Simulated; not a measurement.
This script for a polarisability from point charges of FH2OSn, SMILES [O][SnH2][F] with the program's Python interface holds a mistake.

The script reads `fh2osn.xyz`:
```text
5

O    -0.77740    0.45550    1.70240
Sn    0.02830   -0.03630   -0.01450
F    -0.99620    0.72000   -1.51700
H     0.11570   -1.76900   -0.14390
H     1.67950    0.55620   -0.06840
```

`field_fh2osn.py`:
```python
"""Response of FH2OSn to a pair of distant point charges."""

import dft as az
import numpy as np

BASIS_SET = "def2-SVPD"
XC = "pbe0"
ECUT = 500

system = az.Crystal.molecule_from_extxyz("fh2osn.xyz")

job = (
    system.calculation()
    .basis(gaussian=BASIS_SET)
    .functional(XC)
    .spin("collinear", total=1)
    .basis(ECUT)
    .forces()
)
# charges +q and -q at -R and +R make a nearly even field 2 k q / R^2 at the centre
centre = np.mean([site.position_ang for site in system.cartesian_sites], axis=0)
field = 2 * 14.399645 * 3.0 / 30.0 ** 2


def dipole(axis, sign):
    arm = 30.0 * np.eye(3)[axis]
    pair = [{"charge": sign * 3.0, "position_ang": (centre - arm).tolist()}, {"charge": -sign * 3.0, "position_ang": (centre + arm).tolist()}]
    deck = job.input().set(az.key.basis.gaussian.point_charges, pair)
    return np.array(az.Session.from_dict(deck).plan().execute().report["charge_distribution"]["dipole_moment_e_ang"])


print(f"field {field:.4f} V/A")
alpha = np.array([(dipole(axis, 1) - dipole(axis, -1)) / (2 * field) * 14.399645 for axis in range(3)])
print("polarisability tensor (A^3)")
print(np.array2string(alpha, precision=3, suppress_small=True))
print(f"mean {np.trace(alpha) / 3:.3f} A^3 = {np.trace(alpha) / 3 / 0.14818471:.2f} bohr^3")
```

```console
$ python field_fh2osn.py
field 0.0960 V/A
Traceback (most recent call last):
  File "field_fh2osn.py", line 33, in <module>
    alpha = np.array([(dipole(axis, 1) - dipole(axis, -1)) / (2 * field) * 14.399645 for axis in range(3)])
                       ~~~~~~^^^^^^^^^
  File "field_fh2osn.py", line 29, in dipole
    return np.array(az.Session.from_dict(deck).plan().execute().report["charge_distribution"]["dipole_moment_e_ang"])
                    ~~~~~~~~~~~~~~~~~~~~^^^^^^
  ...
dft.RefusalError: invalid value for `basis.gaussian`: such a run doesn't read basis.ecutwfc; remove what it names
```
(Library frames cut from the traceback.)

Find the fault and give the corrected script.

The fault: a plane-wave cutoff beside a Gaussian basis. The correction:

`field_fh2osn.py`
```python
"""Response of FH2OSn to a pair of distant point charges."""

import dft as az
import numpy as np

BASIS_SET = "def2-SVPD"
XC = "pbe0"

system = az.Crystal.molecule_from_extxyz("fh2osn.xyz")

job = (
    system.calculation()
    .basis(gaussian=BASIS_SET)
    .functional(XC)
    .spin("collinear", total=1)
    .forces()
)
# charges +q and -q at -R and +R make a nearly even field 2 k q / R^2 at the centre
centre = np.mean([site.position_ang for site in system.cartesian_sites], axis=0)
field = 2 * 14.399645 * 3.0 / 30.0 ** 2


def dipole(axis, sign):
    arm = 30.0 * np.eye(3)[axis]
    pair = [{"charge": sign * 3.0, "position_ang": (centre - arm).tolist()}, {"charge": -sign * 3.0, "position_ang": (centre + arm).tolist()}]
    deck = job.input().set(az.key.basis.gaussian.point_charges, pair)
    return np.array(az.Session.from_dict(deck).plan().execute().report["charge_distribution"]["dipole_moment_e_ang"])


print(f"field {field:.4f} V/A")
alpha = np.array([(dipole(axis, 1) - dipole(axis, -1)) / (2 * field) * 14.399645 for axis in range(3)])
print("polarisability tensor (A^3)")
print(np.array2string(alpha, precision=3, suppress_small=True))
print(f"mean {np.trace(alpha) / 3:.3f} A^3 = {np.trace(alpha) / 3 / 0.14818471:.2f} bohr^3")
```

After the fix:

```console
$ python field_fh2osn.py
field 0.0960 V/A
polarisability tensor (A^3)
[[ 6.384 -0.2   -0.369]
 [-0.204  6.163  0.218]
 [-0.37   0.217  6.601]]
mean 6.383 A^3 = 43.07 bohr^3
```

Reading the output:
- The geometry is a force-field or estimated start, not a minimum of this method, and the basis set is short of its limit. The field of two point charges is only nearly even.
- def2 sets replace the cores of elements past krypton by effective core potentials.
- The species is open-shell (spin multiplicity 2).
- Run time: 110 s on 1 thread of Arm Neoverse V1, with other jobs on the host, peak memory 0.34 GiB.

(Lines on the test bed's own set-up are left out of the output.)
